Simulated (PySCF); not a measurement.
# C2H6OSSi: core binding energies at several levels of theory, part 2 of 3

PySCF 2.14.0. Atoms count from 0.

### Step 5. Core-electron binding energies: PBE, X2C

The job: settings as JSON, then the geometry in Å.

```
{"job": {"kind": "xps", "xc": "PBE"}, "charge": 0, "multiplicity": 1}
O      0.331316    -1.357894     1.694351
S      0.537031    -1.327160     0.208841
C     -0.977338    -0.484747    -0.479969
Si    -0.217090     1.219752    -0.144372
C      1.427708     0.276396    -0.128432
H     -1.080720    -0.725176    -1.551081
H     -1.853049    -0.852480     0.071905
H     -0.378295     2.226980    -1.236556
H     -0.603762     1.832790     1.154187
H      1.924147     0.227616    -1.111649
H      2.176272     0.423148     0.662185
```

Method: delta-SCF UKS PBE, pcX-2 on the ionised atom, pcseg-1 elsewhere, spin-free X2C.

The log of the run:

```text
ground state, core basis on atom 0 (O), 139 functions
  cycle   1  E = -843.54733719  |g| = 1.04e+00
  cycle   2  E = -840.17691767  |g| = 3.42e+00
  cycle   3  E = -843.63907288  |g| = 6.62e-01
  cycle   4  E = -843.73318373  |g| = 3.50e-01
  cycle   5  E = -843.76481820  |g| = 5.36e-02
  cycle   6  E = -843.76556305  |g| = 2.11e-02
  cycle   7  E = -843.76566501  |g| = 6.09e-03
  cycle   8  E = -843.76567204  |g| = 2.10e-03
  cycle   9  E = -843.76567249  |g| = 8.66e-04
  cycle  10  E = -843.76567365  |g| = 1.91e-04
  E(ground) = -843.76509910 Eh
hole in O 1s of atom 0
  cycle   1  E = -823.23552170  |g| = 2.26e+00
  cycle   2  E = -821.98306505  |g| = 2.66e+00
  cycle   3  E = -823.89280855  |g| = 6.33e-01
  cycle   4  E = -823.92763208  |g| = 5.10e-01
  cycle   5  E = -824.07895174  |g| = 1.07e-01
  cycle   6  E = -824.08402221  |g| = 1.89e-02
  cycle   7  E = -824.08422045  |g| = 5.57e-03
  cycle   8  E = -824.08423562  |g| = 1.46e-03
  cycle   9  E = -824.08423609  |g| = 3.01e-04
  E(ion) = -824.08372256 Eh   <S^2> = 0.7581   hole on atom = 1.000   binding energy = 535.558 eV
ground state, core basis on atom 1 (S), 150 functions
  cycle   1  E = -843.89117579  |g| = 3.66e-01
  cycle   2  E = -843.88495249  |g| = 2.03e-01
  cycle   3  E = -843.86245238  |g| = 3.87e-01
  cycle   4  E = -843.89181666  |g| = 6.05e-02
  cycle   5  E = -843.89266435  |g| = 1.13e-02
  cycle   6  E = -843.89269643  |g| = 4.30e-03
  cycle   7  E = -843.89270137  |g| = 1.00e-03
  cycle   8  E = -843.89270165  |g| = 2.32e-04
  E(ground) = -843.89251143 Eh
hole in S 1s of atom 1
  cycle   1  E = -751.70495054  |g| = 5.18e+00
  cycle   2  E = -748.58963446  |g| = 3.39e+00
  cycle   3  E = -735.28504328  |g| = 4.15e+00
  cycle   4  E = -751.83501073  |g| = 1.56e+00
  cycle   5  E = -750.08718505  |g| = 2.30e+00
  cycle   6  E = -752.80552656  |g| = 4.35e-01
  cycle   7  E = -752.84940014  |g| = 3.50e-01
  cycle   8  E = -752.91084871  |g| = 5.77e-02
  cycle   9  E = -752.91181703  |g| = 3.60e-02
  cycle  10  E = -752.91230805  |g| = 1.44e-02
  cycle  11  E = -752.91239611  |g| = 4.70e-03
  cycle  12  E = -752.91240470  |g| = 1.06e-03
  cycle  13  E = -752.91240472  |g| = 2.59e-04
  E(ion) = -752.91221982 Eh   <S^2> = 0.7514   hole on atom = 1.000   binding energy = 2475.700 eV
hole in S 2p of atom 1
  cycle   1  E = -837.17689181  |g| = 1.54e+00
  cycle   2  E = -834.15217768  |g| = 2.53e+00
  cycle   3  E = -837.14354106  |g| = 8.11e-01
  cycle   4  E = -837.55102138  |g| = 3.55e-01
  cycle   5  E = -837.41105447  |g| = 6.81e-01
  cycle   6  E = -837.60726413  |g| = 4.00e-02
  cycle   7  E = -837.60788128  |g| = 2.89e-02
  cycle   8  E = -837.60826394  |g| = 8.09e-03
  cycle   9  E = -837.60829847  |g| = 2.08e-03
  cycle  10  E = -837.60830171  |g| = 4.12e-04
  E(ion) = -837.60810365 Eh   <S^2> = 0.7518   hole on atom = 1.001   binding energy = 171.007 eV
  2p3/2 = 170.702 eV   2p1/2 = 171.938 eV
ground state, core basis on atom 2 (C), 139 functions
  cycle   1  E = -843.73590440  |g| = 7.38e-02
  cycle   2  E = -843.73575656  |g| = 3.12e-02
  cycle   3  E = -843.73542976  |g| = 4.76e-02
  cycle   4  E = -843.73598224  |g| = 1.24e-02
  cycle   5  E = -843.73601358  |g| = 2.96e-03
  cycle   6  E = -843.73601737  |g| = 8.16e-04
  cycle   7  E = -843.73601630  |g| = 8.55e-05
  E(ground) = -843.73549546 Eh
hole in C 1s of atom 2
  cycle   1  E = -832.50407413  |g| = 1.53e+00
  cycle   2  E = -830.60495787  |g| = 2.50e+00
  cycle   3  E = -832.76331229  |g| = 8.69e-01
  cycle   4  E = -832.71461376  |g| = 9.49e-01
  cycle   5  E = -833.07499992  |g| = 1.63e-01
  cycle   6  E = -833.08289537  |g| = 1.13e-01
  cycle   7  E = -833.08964094  |g| = 2.85e-02
  cycle   8  E = -833.09000327  |g| = 8.49e-03
  cycle   9  E = -833.09004037  |g| = 2.07e-03
  cycle  10  E = -833.09004337  |g| = 5.43e-04
  cycle  11  E = -833.09004394  |g| = 1.65e-04
  E(ion) = -833.08952853 Eh   <S^2> = 0.7661   hole on atom = 1.000   binding energy = 289.692 eV
ground state, core basis on atom 3 (Si), 150 functions
  cycle   1  E = -843.80203372  |g| = 2.68e-01
  cycle   2  E = -843.80184425  |g| = 5.47e-02
  cycle   3  E = -843.80075887  |g| = 8.13e-02
  cycle   4  E = -843.80207699  |g| = 3.40e-02
  cycle   5  E = -843.80229634  |g| = 9.95e-03
  cycle   6  E = -843.80232398  |g| = 1.35e-03
  cycle   7  E = -843.80232400  |g| = 1.81e-04
  E(ground) = -843.80183511 Eh
hole in Si 1s of atom 3
  cycle   1  E = -774.96343005  |g| = 4.42e+00
  cycle   2  E = -773.27903449  |g| = 2.77e+00
  cycle   3  E = -769.99096502  |g| = 2.74e+00
  cycle   4  E = -775.88833858  |g| = 5.28e-01
  cycle   5  E = -775.91339667  |g| = 5.25e-01
  cycle   6  E = -776.03362163  |g| = 2.08e-01
  cycle   7  E = -776.05070175  |g| = 5.92e-02
  cycle   8  E = -776.05227260  |g| = 1.99e-02
  cycle   9  E = -776.05249220  |g| = 5.02e-03
  cycle  10  E = -776.05250374  |g| = 7.08e-04
  cycle  11  E = -776.05250543  |g| = 1.26e-04
  E(ion) = -776.05205331 Eh   <S^2> = 0.7515   hole on atom = 1.000   binding energy = 1843.565 eV
hole in Si 2p of atom 3
  cycle   1  E = -839.54991982  |g| = 1.23e+00
  cycle   2  E = -837.76789075  |g| = 1.87e+00
  cycle   3  E = -839.19137623  |g| = 1.18e+00
  cycle   4  E = -839.84346371  |g| = 2.26e-01
  cycle   5  E = -839.85158044  |g| = 2.47e-01
  cycle   6  E = -839.88142946  |g| = 6.05e-02
  cycle   7  E = -839.88315391  |g| = 1.61e-02
  cycle   8  E = -839.88330764  |g| = 4.47e-03
  cycle   9  E = -839.88331446  |g| = 1.88e-03
  cycle  10  E = -839.88331695  |g| = 2.89e-04
  E(ion) = -839.88284259 Eh   <S^2> = 0.7523   hole on atom = 1.002   binding energy = 106.641 eV
  2p3/2 = 106.414 eV   2p1/2 = 107.038 eV
```

Wall time 21 s (1 thread of Arm Neoverse V1, shared host); peak memory 0.56 GiB.

The holes in one table. −ε is the ground-state orbital energy:

```
       hole  stands for                                       environment  ΔSCF (eV; 2p as the shell's mean)  −ε (eV)   ⟨S²⟩
  O1s on O0          O0                                        S=O oxygen                             535.56    509.6  0.758
  S1s on S1          S1                                  sulfoxide sulfur                            2475.70   2405.5  0.751
  S2p on S1          S1                                  sulfoxide sulfur                             171.11    157.0  0.752
  C1s on C2      C2, C4                        sp3 CH2 bonded to S and Si                             289.69    269.8  0.766
Si1s on Si3         Si3  silicon bonded to 2 C, 2 H, in a 4-membered ring                            1843.57   1783.9  0.752
Si2p on Si3         Si3  silicon bonded to 2 C, 2 H, in a 4-membered ring                             106.62     94.4  0.752
```

Each hole run stands for the others of its class of like atoms.

With the spin-orbit splitting: S1 2p3/2 170.70, 2p1/2 171.94 eV; Si3 2p3/2 106.41, 2p1/2 107.04 eV. The table gives each 2p level as the mean over the whole 2p shell (two parts 2p3/2, one part 2p1/2), which differs a little from the single hole in the log.

### Step 6. Core holes by ΔSCF: HF, X2C

Settings changed since step 5:

```diff
@@ -1,2 +1,2 @@
-{"job": {"kind": "xps", "xc": "PBE"}, "charge": 0, "multiplicity": 1}
+{"job": {"kind": "xps", "xc": "HF"}, "charge": 0, "multiplicity": 1}
 O      0.331316    -1.357894     1.694351
```

With the program's defaults for keys left out, this is: delta-SCF UKS HF, pcX-2 on the ionised atom, pcseg-1 elsewhere, spin-free X2C.

The log of the run:

```text
ground state, core basis on atom 0 (O), 139 functions
  cycle   1  E = -841.87298638  |g| = 7.84e-01
  cycle   2  E = -841.94118719  |g| = 6.82e-01
  cycle   3  E = -842.03069934  |g| = 7.52e-02
  cycle   4  E = -842.03282580  |g| = 1.89e-02
  cycle   5  E = -842.03297022  |g| = 5.43e-03
  cycle   6  E = -842.03298349  |g| = 1.60e-03
  cycle   7  E = -842.03298545  |g| = 5.71e-04
  cycle   8  E = -842.03298570  |g| = 2.20e-04
  E(ground) = -842.03298570 Eh
hole in O 1s of atom 0
  cycle   1  E = -821.51713542  |g| = 2.20e+00
  cycle   2  E = -822.01206495  |g| = 1.24e+00
  cycle   3  E = -822.35349723  |g| = 1.18e-01
  cycle   4  E = -822.35812654  |g| = 2.66e-02
  cycle   5  E = -822.35862182  |g| = 1.36e-02
  cycle   6  E = -822.35884521  |g| = 5.60e-03
  cycle   7  E = -822.35889804  |g| = 2.37e-03
  cycle   8  E = -822.35890889  |g| = 1.24e-03
  cycle   9  E = -822.35891339  |g| = 6.50e-04
  cycle  10  E = -822.35891499  |g| = 2.95e-04
  E(ion) = -822.35891499 Eh   <S^2> = 0.7730   hole on atom = 1.000   binding energy = 535.359 eV
ground state, core basis on atom 1 (S), 150 functions
  cycle   1  E = -842.15800668  |g| = 1.12e-01
  cycle   2  E = -842.15866087  |g| = 3.57e-02
  cycle   3  E = -842.15883364  |g| = 1.83e-02
  cycle   4  E = -842.15890305  |g| = 2.93e-03
  cycle   5  E = -842.15890780  |g| = 1.26e-03
  cycle   6  E = -842.15890886  |g| = 3.07e-04
  E(ground) = -842.15890886 Eh
hole in S 1s of atom 1
  cycle   1  E = -749.80160816  |g| = 5.05e+00
  cycle   2  E = -750.73198530  |g| = 1.26e+00
  cycle   3  E = -750.94237229  |g| = 3.28e-01
  cycle   4  E = -750.98016978  |g| = 9.77e-02
  cycle   5  E = -750.98413719  |g| = 2.32e-02
  cycle   6  E = -750.98448864  |g| = 7.71e-03
  cycle   7  E = -750.98461531  |g| = 3.58e-03
  cycle   8  E = -750.98464350  |g| = 2.00e-03
  cycle   9  E = -750.98465436  |g| = 1.21e-03
  cycle  10  E = -750.98466022  |g| = 5.44e-04
  cycle  11  E = -750.98466148  |g| = 1.89e-04
  E(ion) = -750.98466148 Eh   <S^2> = 0.7575   hole on atom = 1.000   binding energy = 2480.978 eV
hole in S 2p of atom 1
  cycle   1  E = -835.42281903  |g| = 1.50e+00
  cycle   2  E = -835.71839252  |g| = 6.94e-01
  cycle   3  E = -835.84063187  |g| = 1.45e-01
  cycle   4  E = -835.84872234  |g| = 4.49e-02
  cycle   5  E = -835.84989370  |g| = 1.58e-02
  cycle   6  E = -835.85013636  |g| = 6.44e-03
  cycle   7  E = -835.85023166  |g| = 3.24e-03
  cycle   8  E = -835.85025402  |g| = 1.93e-03
  cycle   9  E = -835.85026551  |g| = 9.22e-04
  cycle  10  E = -835.85026848  |g| = 3.45e-04
  E(ion) = -835.85026848 Eh   <S^2> = 0.7628   hole on atom = 1.001   binding energy = 171.667 eV
  2p3/2 = 171.290 eV   2p1/2 = 172.476 eV
ground state, core basis on atom 2 (C), 139 functions
  cycle   1  E = -842.00168147  |g| = 3.17e-02
  cycle   2  E = -842.00189878  |g| = 7.32e-03
  cycle   3  E = -842.00192540  |g| = 3.18e-03
  cycle   4  E = -842.00193073  |g| = 1.44e-03
  cycle   5  E = -842.00193228  |g| = 3.90e-04
  E(ground) = -842.00193228 Eh
hole in C 1s of atom 2
  cycle   1  E = -830.74037933  |g| = 1.50e+00
  cycle   2  E = -831.02373783  |g| = 9.23e-01
  cycle   3  E = -831.31436390  |g| = 1.46e-01
  cycle   4  E = -831.32284890  |g| = 5.94e-02
  cycle   5  E = -831.32452403  |g| = 2.06e-02
  cycle   6  E = -831.32525745  |g| = 1.27e-02
  cycle   7  E = -831.32576232  |g| = 7.00e-03
  cycle   8  E = -831.32596100  |g| = 3.88e-03
  cycle   9  E = -831.32602699  |g| = 2.37e-03
  cycle  10  E = -831.32605530  |g| = 1.37e-03
  cycle  11  E = -831.32606550  |g| = 5.90e-04
  cycle  12  E = -831.32606683  |g| = 2.71e-04
  E(ion) = -831.32606683 Eh   <S^2> = 0.8229   hole on atom = 1.000   binding energy = 290.505 eV
ground state, core basis on atom 3 (Si), 150 functions
  cycle   1  E = -842.06668798  |g| = 7.38e-02
  cycle   2  E = -842.06692720  |g| = 9.66e-03
  cycle   3  E = -842.06694473  |g| = 4.76e-03
  cycle   4  E = -842.06695037  |g| = 1.18e-03
  cycle   5  E = -842.06695086  |g| = 4.59e-04
  E(ground) = -842.06695086 Eh
hole in Si 1s of atom 3
  cycle   1  E = -773.10333977  |g| = 4.32e+00
  cycle   2  E = -774.04390015  |g| = 1.02e+00
  cycle   3  E = -774.15349941  |g| = 9.61e-02
  cycle   4  E = -774.15669431  |g| = 2.45e-02
  cycle   5  E = -774.15699289  |g| = 8.71e-03
  cycle   6  E = -774.15704550  |g| = 4.22e-03
  cycle   7  E = -774.15706885  |g| = 1.97e-03
  cycle   8  E = -774.15708004  |g| = 1.02e-03
  cycle   9  E = -774.15708343  |g| = 4.75e-04
  E(ion) = -774.15708343 Eh   <S^2> = 0.7552   hole on atom = 1.000   binding energy = 1847.922 eV
hole in Si 2p of atom 3
  cycle   1  E = -837.81538604  |g| = 1.21e+00
  cycle   2  E = -838.09896790  |g| = 4.16e-01
  cycle   3  E = -838.13649932  |g| = 3.93e-02
  cycle   4  E = -838.13729378  |g| = 1.92e-02
  cycle   5  E = -838.13752109  |g| = 8.55e-03
  cycle   6  E = -838.13759539  |g| = 4.32e-03
  cycle   7  E = -838.13763570  |g| = 2.04e-03
  cycle   8  E = -838.13764719  |g| = 9.55e-04
  cycle   9  E = -838.13764969  |g| = 3.81e-04
  E(ion) = -838.13764969 Eh   <S^2> = 0.7605   hole on atom = 1.002   binding energy = 106.922 eV
  2p3/2 = 106.718 eV   2p1/2 = 107.312 eV
```

Run time: 24 s. Hardware: 1 thread of Arm Neoverse V1, shared host; peak memory 0.56 GiB.

The holes in one table. −ε is the ground-state orbital energy:

```
       hole  stands for                                       environment  ΔSCF (eV; 2p as the shell's mean)  −ε (eV)   ⟨S²⟩
  O1s on O0          O0                                        S=O oxygen                             535.36    558.3  0.773
  S1s on S1          S1                                  sulfoxide sulfur                            2480.98   2513.2  0.757
  S2p on S1          S1                                  sulfoxide sulfur                             171.68    183.3  0.763
  C1s on C2      C2, C4                        sp3 CH2 bonded to S and Si                             290.51    306.4  0.823
Si1s on Si3         Si3  silicon bonded to 2 C, 2 H, in a 4-membered ring                            1847.92   1876.6  0.755
Si2p on Si3         Si3  silicon bonded to 2 C, 2 H, in a 4-membered ring                             106.92    115.7  0.760
```

Each hole run stands for the others of its class of like atoms.

With the spin-orbit splitting: S1 2p3/2 171.29, 2p1/2 172.48 eV; Si3 2p3/2 106.72, 2p1/2 107.31 eV. The table gives each 2p level as the mean over the whole 2p shell (two parts 2p3/2, one part 2p1/2), which differs a little from the single hole in the log.

### Step 7. X-ray photoelectron lines: SCAN, X2C

Settings changed since step 6:

```diff
@@ -1,2 +1,2 @@
-{"job": {"kind": "xps", "xc": "HF"}, "charge": 0, "multiplicity": 1}
+{"job": {"kind": "xps", "basis": "pcX-1"}, "charge": 0, "multiplicity": 1}
 O      0.331316    -1.357894     1.694351
```

Level: delta-SCF UKS SCAN, pcX-1 on the ionised atom, pcseg-1 elsewhere, spin-free X2C.

The log of the run:

```text
ground state, core basis on atom 0 (O), 118 functions
  cycle   1  E = -843.96030766  |g| = 9.97e-01
  cycle   2  E = -841.47733554  |g| = 3.14e+00
  cycle   3  E = -844.07147841  |g| = 5.36e-01
  cycle   4  E = -844.13618936  |g| = 2.75e-01
  cycle   5  E = -844.15615584  |g| = 4.34e-02
  cycle   6  E = -844.15660533  |g| = 1.56e-02
  cycle   7  E = -844.15667419  |g| = 3.90e-03
  cycle   8  E = -844.15667921  |g| = 1.19e-03
  cycle   9  E = -844.15668055  |g| = 2.52e-04
  E(ground) = -844.20902431 Eh
hole in O 1s of atom 0
  cycle   1  E = -823.60453126  |g| = 2.22e+00
  cycle   2  E = -822.88354961  |g| = 2.31e+00
  cycle   3  E = -824.30916949  |g| = 5.60e-01
  cycle   4  E = -824.36813244  |g| = 3.46e-01
  cycle   5  E = -824.43748636  |g| = 7.45e-02
  cycle   6  E = -824.44003839  |g| = 1.86e-02
  cycle   7  E = -824.44018839  |g| = 6.57e-03
  cycle   8  E = -824.44021253  |g| = 2.08e-03
  cycle   9  E = -824.44021431  |g| = 6.31e-04
  cycle  10  E = -824.44021449  |g| = 1.91e-04
  E(ion) = -824.49570121 Eh   <S^2> = 0.7638   hole on atom = 1.000   binding energy = 536.427 eV
ground state, core basis on atom 1 (S), 130 functions
  cycle   1  E = -844.30250440  |g| = 2.64e-01
  cycle   2  E = -844.30241212  |g| = 4.37e-02
  cycle   3  E = -844.30157606  |g| = 7.00e-02
  cycle   4  E = -844.30280023  |g| = 2.03e-02
  cycle   5  E = -844.30288164  |g| = 7.74e-03
  cycle   6  E = -844.30289150  |g| = 1.23e-03
  cycle   7  E = -844.30289142  |g| = 1.07e-04
  E(ground) = -844.34130645 Eh
hole in S 1s of atom 1
  cycle   1  E = -751.95918666  |g| = 5.08e+00
  cycle   2  E = -751.69776387  |g| = 2.48e+00
  cycle   3  E = -751.93485244  |g| = 1.55e+00
  cycle   4  E = -752.99930345  |g| = 6.40e-01
  cycle   5  E = -753.02636948  |g| = 5.21e-01
  cycle   6  E = -753.16253863  |g| = 8.89e-02
  cycle   7  E = -753.16561153  |g| = 4.57e-02
  cycle   8  E = -753.16676004  |g| = 3.79e-03
  cycle   9  E = -753.16676816  |g| = 1.56e-03
  cycle  10  E = -753.16676978  |g| = 6.94e-04
  cycle  11  E = -753.16677184  |g| = 5.57e-04
  cycle  12  E = -753.16677127  |g| = 2.90e-04
  E(ion) = -753.19914201 Eh   <S^2> = 0.7523   hole on atom = 1.000   binding energy = 2480.105 eV
hole in S 2p of atom 1
  cycle   1  E = -837.52459925  |g| = 1.53e+00
  cycle   2  E = -837.01713435  |g| = 1.64e+00
  cycle   3  E = -837.79106548  |g| = 6.09e-01
  cycle   4  E = -837.90309670  |g| = 3.63e-01
  cycle   5  E = -837.94541790  |g| = 1.65e-01
  cycle   6  E = -837.95983352  |g| = 4.14e-02
  cycle   7  E = -837.96074513  |g| = 9.41e-03
  cycle   8  E = -837.96079896  |g| = 1.76e-03
  cycle   9  E = -837.96080127  |g| = 1.06e-03
  cycle  10  E = -837.96080346  |g| = 6.00e-04
  cycle  11  E = -837.96080271  |g| = 4.51e-04
  E(ion) = -838.00785545 Eh   <S^2> = 0.7544   hole on atom = 1.001   binding energy = 172.342 eV
  2p3/2 = 172.108 eV   2p1/2 = 173.349 eV
ground state, core basis on atom 2 (C), 118 functions
  cycle   1  E = -844.15349499  |g| = 8.05e-02
  cycle   2  E = -844.15058568  |g| = 1.34e-01
  cycle   3  E = -844.15494852  |g| = 2.00e-02
  cycle   4  E = -844.15500880  |g| = 1.02e-02
  cycle   5  E = -844.15503270  |g| = 2.75e-03
  cycle   6  E = -844.15503363  |g| = 5.19e-04
  cycle   7  E = -844.15503371  |g| = 1.82e-04
  E(ground) = -844.21173691 Eh
hole in C 1s of atom 2
  cycle   1  E = -832.88832051  |g| = 1.51e+00
  cycle   2  E = -831.53726866  |g| = 2.18e+00
  cycle   3  E = -833.20806668  |g| = 7.85e-01
  cycle   4  E = -833.26406941  |g| = 7.15e-01
  cycle   5  E = -833.46941425  |g| = 1.29e-01
  cycle   6  E = -833.47583008  |g| = 6.67e-02
  cycle   7  E = -833.47832843  |g| = 1.59e-02
  cycle   8  E = -833.47846633  |g| = 5.57e-03
  cycle   9  E = -833.47849300  |g| = 2.36e-03
  cycle  10  E = -833.47850022  |g| = 1.23e-03
  cycle  11  E = -833.47850188  |g| = 3.34e-04
  E(ion) = -833.53405174 Eh   <S^2> = 0.7839   hole on atom = 1.000   binding energy = 290.555 eV
ground state, core basis on atom 3 (Si), 130 functions
  cycle   1  E = -844.25205061  |g| = 1.84e-01
  cycle   2  E = -844.25148227  |g| = 6.39e-02
  cycle   3  E = -844.25033709  |g| = 8.91e-02
  cycle   4  E = -844.25236545  |g| = 2.49e-02
  cycle   5  E = -844.25247833  |g| = 8.05e-03
  cycle   6  E = -844.25249032  |g| = 1.06e-03
  cycle   7  E = -844.25249253  |g| = 1.61e-04
  E(ground) = -844.26673932 Eh
hole in Si 1s of atom 3
  cycle   1  E = -775.30818767  |g| = 4.35e+00
  cycle   2  E = -774.07346389  |g| = 2.46e+00
  cycle   3  E = -771.09475204  |g| = 2.53e+00
  cycle   4  E = -776.23388735  |g| = 4.95e-01
  cycle   5  E = -776.25063317  |g| = 4.91e-01
  cycle   6  E = -776.35493783  |g| = 1.65e-01
  cycle   7  E = -776.36690469  |g| = 3.07e-02
  cycle   8  E = -776.36724242  |g| = 2.04e-02
  cycle   9  E = -776.36748743  |g| = 5.76e-03
  cycle  10  E = -776.36750435  |g| = 6.87e-04
  cycle  11  E = -776.36750362  |g| = 1.83e-04
  E(ion) = -776.39028782 Eh   <S^2> = 0.7525   hole on atom = 1.000   binding energy = 1847.012 eV
hole in Si 2p of atom 3
  cycle   1  E = -839.96530029  |g| = 1.23e+00
  cycle   2  E = -839.28474388  |g| = 1.47e+00
  cycle   3  E = -839.96626347  |g| = 8.17e-01
  cycle   4  E = -840.26555337  |g| = 2.20e-01
  cycle   5  E = -840.27632650  |g| = 1.53e-01
  cycle   6  E = -840.28877418  |g| = 2.71e-02
  cycle   7  E = -840.28914579  |g| = 7.41e-03
  cycle   8  E = -840.28917566  |g| = 2.63e-03
  cycle   9  E = -840.28917885  |g| = 1.03e-03
  cycle  10  E = -840.28918062  |g| = 1.53e-04
  E(ion) = -840.31459085 Eh   <S^2> = 0.7520   hole on atom = 1.003   binding energy = 107.543 eV
  2p3/2 = 107.351 eV   2p1/2 = 107.971 eV
```

Run time: 28 s. Hardware: 1 thread of Arm Neoverse V1, shared host; peak memory 0.56 GiB.

Binding energies by hole, beside the orbital energy of the ground state; the difference holds orbital relaxation and, for a density functional, its self-interaction error:

```
       hole  stands for                                       environment  ΔSCF (eV; 2p as the shell's mean)  −ε (eV)   ⟨S²⟩
  O1s on O0          O0                                        S=O oxygen                             536.43    515.2  0.764
  S1s on S1          S1                                  sulfoxide sulfur                            2480.10   2417.8  0.752
  S2p on S1          S1                                  sulfoxide sulfur                             172.52    160.7  0.754
  C1s on C2      C2, C4                        sp3 CH2 bonded to S and Si                             290.55    274.2  0.784
Si1s on Si3         Si3  silicon bonded to 2 C, 2 H, in a 4-membered ring                            1847.01   1793.9  0.752
Si2p on Si3         Si3  silicon bonded to 2 C, 2 H, in a 4-membered ring                             107.56     96.7  0.752
```

Each hole run stands for the others of its class of like atoms.

With the spin-orbit splitting: S1 2p3/2 172.11, 2p1/2 173.35 eV; Si3 2p3/2 107.35, 2p1/2 107.97 eV. The table gives each 2p level as the mean over the whole 2p shell (two parts 2p3/2, one part 2p1/2), which differs a little from the single hole in the log.

(Continued in part 3 of 3.)
